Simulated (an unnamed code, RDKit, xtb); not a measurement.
# Isomers of C3H10FNSi2, a sample narrowed down, part 2 of 2

Which of a sample of isomers of C3H10FNSi2 is the most stable in the gas at 298.15 K, and what are its properties? The sample is small against all isomers, and the most stable one of this formula need not be in it.

xtb, the unnamed code and PySCF; isolated molecules. The steps go on from the part before.

**10. c431a at MP2/def2-TZVPP**

input.yaml reads:

```yaml
crystal:
  periodic: [false, false, false]
  atoms:
    - {symbol: C, position_ang: [-0.427255, -1.760966, -0.521324]}
    - {symbol: C, position_ang: [-1.779986, -1.101085, -0.144395]}
    - {symbol: C, position_ang: [0.945953, 0.979371, -0.307249]}
    - {symbol: F, position_ang: [2.428839, -1.475866, -0.443852]}
    - {symbol: N, position_ang: [-0.403893, 1.477957, -0.008805]}
    - {symbol: Si, position_ang: [1.055668, -0.844434, 0.188508]}
    - {symbol: Si, position_ang: [-1.861754, 0.730012, -0.620324]}
    - {symbol: H, position_ang: [1.148175, -0.989009, 1.667806]}
    - {symbol: H, position_ang: [-0.400072, -2.819098, -0.205279]}
    - {symbol: H, position_ang: [-0.301156, -1.773943, -1.620299]}
    - {symbol: H, position_ang: [-2.619837, -1.642610, -0.615213]}
    - {symbol: H, position_ang: [-1.946187, -1.168814, 0.945694]}
    - {symbol: H, position_ang: [-3.014864, 1.439009, 0.006407]}
    - {symbol: H, position_ang: [-2.016466, 0.822961, -2.113269]}
    - {symbol: H, position_ang: [-0.436555, 2.483747, 0.137107]}
    - {symbol: H, position_ang: [1.691306, 1.537499, 0.286262]}
    - {symbol: H, position_ang: [1.249492, 1.107436, -1.369224]}
basis:
  gaussian:
    orbitals: def2-TZVPP
correlation:
  method: mp2
  frozen_orbitals: {H: 0, Si: 5, C: 1, F: 1, "N": 1}
```

Command:

```bash
dft run input.yaml --threads 2 --pin off --max-ram 5220MiB --events-out events.jsonl --progress --plain --runs-dir runs
```

What it wrote:

```text
Warning: RAYON_NUM_THREADS=2 ignored (pool sized by the plan → 2); use --threads N
Functional definition: HF
  name "HF"
  exchange = exact_x
  correlation = 0
2212 factors; integrals over basis functions are off by at most 1.2e-3 eV
mean field evaluation 1: about -23162.0332 eV, gradient 4.9e1 eV
mean field evaluation 2: about -23162.3904 eV, gradient 4.9e1 eV
mean field evaluation 4: about -23168.0657 eV, gradient 5.1e0 eV
mean field evaluation 8: about -23168.1627 eV, gradient 3.2e-1 eV
mean field -23168.16308991 eV, -851.4142896093 hartree, gradient 2.2e-6 eV, S^2 0.000000; 0 other end points of the search recorded, 0 dependent functions left out
15 core orbitals not correlated: weight in the atoms' cores, before any rotation towards them, 1.000 or more for the frozen orbitals, at most 0.000 for the correlated occupied ones
reference -23168.16308991 eV, -851.4142896093 hartree; 21, 21 occupied and 343, 343 virtual orbitals, 2212 factors
second order -33.10038861 eV of doubles, -0.00000000 eV of singles
Total energy: -23201.26347852 eV, -852.6307064544 hartree
```

It took 22 s on 2 threads of Intel Xeon at 2.70GHz, shared host; peak memory 1.6 GiB.

**11. c209d at CCSD(T)/def2-SVP**

input.yaml reads:

```yaml
crystal:
  periodic: [false, false, false]
  atoms:
    - symbol: C
      position_ang: [0.407180, -2.167892, 0.984498]
    - symbol: C
      position_ang: [0.603528, 0.227493, -1.098241]
    - symbol: C
      position_ang: [-0.320228, 1.429401, -1.445284]
    - symbol: F
      position_ang: [-0.498607, -3.091530, 1.515672]
    - symbol: N
      position_ang: [-1.775278, -0.194089, 0.264451]
    - symbol: Si
      position_ang: [-0.471936, -1.166263, -0.377324]
    - symbol: Si
      position_ang: [-1.728999, 1.502313, -0.166618]
    - symbol: H
      position_ang: [1.283571, -2.718996, 0.593759]
    - symbol: H
      position_ang: [0.764233, -1.515030, 1.802368]
    - symbol: H
      position_ang: [-0.929762, -2.163952, -1.393640]
    - symbol: H
      position_ang: [1.329633, 0.525684, -0.320076]
    - symbol: H
      position_ang: [1.200335, -0.094665, -1.967865]
    - symbol: H
      position_ang: [0.244299, 2.373998, -1.516427]
    - symbol: H
      position_ang: [-0.785867, 1.272034, -2.434089]
    - symbol: H
      position_ang: [-1.411683, 2.397372, 0.992432]
    - symbol: H
      position_ang: [-3.016296, 1.992985, -0.748452]
    - symbol: H
      position_ang: [-2.511506, -0.598218, 0.836115]
basis:
  gaussian: {orbitals: def2-SVP}
magnetization: {spin_polarized: false, initial_magnetization: 0}
correlation: {method: ccsd_t, frozen_orbitals: {H: 0, Si: 5, C: 1, F: 1, "N": 1}}
```

Command:

```bash
dft run input.yaml --threads 2 --pin off --max-ram 5220MiB --events-out events.jsonl --progress --plain --runs-dir runs
```

What it wrote, shortened:

```text
Warning: RAYON_NUM_THREADS=2 ignored (pool sized by the plan → 2); use --threads N
[... 2 set-up lines as earlier in the session ...]
[...]
1563 factors; integrals over basis functions are off by at most 1.1e-3 eV
[...]
mean field -23152.59770271 eV, -850.8422721802 hartree, gradient 3.4e-6 eV, S^2 0.000000; 0 other end points of the search recorded, 0 dependent functions left out
15 core orbitals not correlated: weight in the atoms' cores, before any rotation towards them, 1.000 or more for the frozen orbitals, at most 0.000 for the correlated occupied ones
reference -23152.59770271 eV, -850.8422721802 hartree; 21, 21 occupied and 120, 120 virtual orbitals, 1563 factors
second order -26.14020958 eV of doubles, -0.00000000 eV of singles
cycle   1  -27.35761655 eV  change    -1.2e0 eV  update   1.1e-1
[...]
cycle   8  -28.20613326 eV  change    4.5e-5 eV  update   4.6e-5
perturbative correction -0.78936538 eV, -0.0290086426 hartree
Total energy: -23181.59320134 eV, -851.9078371012 hartree
```

Wall time 51 s (2 threads of Intel Xeon at 2.70GHz, shared host); peak memory 1.5 GiB.

**12. Putting it together**

Energies in kcal/mol from c431a; G adds the thermal terms to the CCSD(T)/def2-SVP + MP2/def2-TZVPP - MP2/def2-SVP energy. The columns left of the relaxed level are at the tight-binding geometries.

```csv
label,SMILES,spin,GFN2-xTB,HF/STO-3G,r2SCAN-D4/def2-SVP,B3LYP/def2-SVP,HF/def2-SVP,MP2/def2-SVP,CCSD(T)/def2-SVP + MP2/def2-TZVPP - MP2/def2-SVP,G,share at equilibrium,T1
c431a,F[Si@@H]1CC[SiH2]NC1,singlet,0.0,0.0,0.0,0.0,0.0,0.0,0.0,0.0,100.0 %,0.011
c209d,FC[Si@@H]1CC[SiH2]N1,singlet,27.6,1.5,25.1,24.5,24.3,27.3,25.5,24.1,< 0.1 %,0.011
c197a,FC[C@H]1C[SiH2]N[SiH2]1,singlet,17.7,8.1,25.0,24.9,23.4,25.1,26.8,24.7,< 0.1 %,0.011
```

Lowest found: c431a, `F[Si@@H]1CC[SiH2]NC1`, a singlet. Some bond lengths: C1–C2 1.552 Å, C3–N5 1.470 Å, C1–Si6 1.882 Å, C3–Si6 1.893 Å, F4–Si6 1.638 Å, C2–Si7 1.894 Å, N5–Si7 1.749 Å, Si6–H8 1.489 Å, C1–H9 1.105 Å, C1–H10 1.106 Å, C2–H11 1.105 Å, C2–H12 1.105 Å, Si7–H13 1.492 Å, Si7–H14 1.504 Å, N5–H15 1.017 Å, C3–H16 1.104 Å. Some angles: C1–C2–Si7 112.8°, C2–C1–Si6 112.8°, C3–N5–Si7 123.3°, N5–C3–Si6 109.1°, C1–Si6–C3 108.9°, C1–Si6–F4 109.1°, C3–Si6–F4 108.6°, C2–Si7–N5 106.8°, C1–C2–H11 110.5°, C1–C2–H12 110.2°.

```xyz
17

C    -0.4273   -1.7610   -0.5213
C    -1.7800   -1.1011   -0.1444
C     0.9460    0.9794   -0.3072
F     2.4288   -1.4759   -0.4439
N    -0.4039    1.4780   -0.0088
Si    1.0557   -0.8444    0.1885
Si   -1.8618    0.7300   -0.6203
H     1.1482   -0.9890    1.6678
H    -0.4001   -2.8191   -0.2053
H    -0.3012   -1.7739   -1.6203
H    -2.6198   -1.6426   -0.6152
H    -1.9462   -1.1688    0.9457
H    -3.0149    1.4390    0.0064
H    -2.0165    0.8230   -2.1133
H    -0.4366    2.4837    0.1371
H     1.6913    1.5375    0.2863
H     1.2495    1.1074   -1.3692
```

**13. Outcome**

This closing draws on all 2 parts.

```
                                 quantity                                                                     value
                   lowest structure found                                             F[Si@@H]1CC[SiH2]NC1, singlet
                            next finalist                  FC[Si@@H]1CC[SiH2]N1, singlet, 24.1 kcal/mol higher in G
share at equilibrium, among the finalists                                                                   100.0 %
                                   funnel  45 starts, 42 minima at GFN2-xTB, 12 screening runs, 3 relaxed, 3 ranked
```

**Reading.** `F[Si@@H]1CC[SiH2]NC1` comes out lowest. Among the finalists first place is clear (24.1 kcal/mol); structures outside the list aren't covered. GFN2-xTB, HF/STO-3G, r2SCAN-D4/def2-SVP, B3LYP/def2-SVP, HF/def2-SVP and MP2/def2-SVP already put its bonding pattern lowest among the structures in one piece. 3 minima inside the window were never screened. The search is not exhaustive (a finite list of starts, one conformer a finalist), so a lower isomer can't be ruled out. Only 14 drawn patterns were tried, so whole families of isomers are missing, and the result ranks this sample alone.
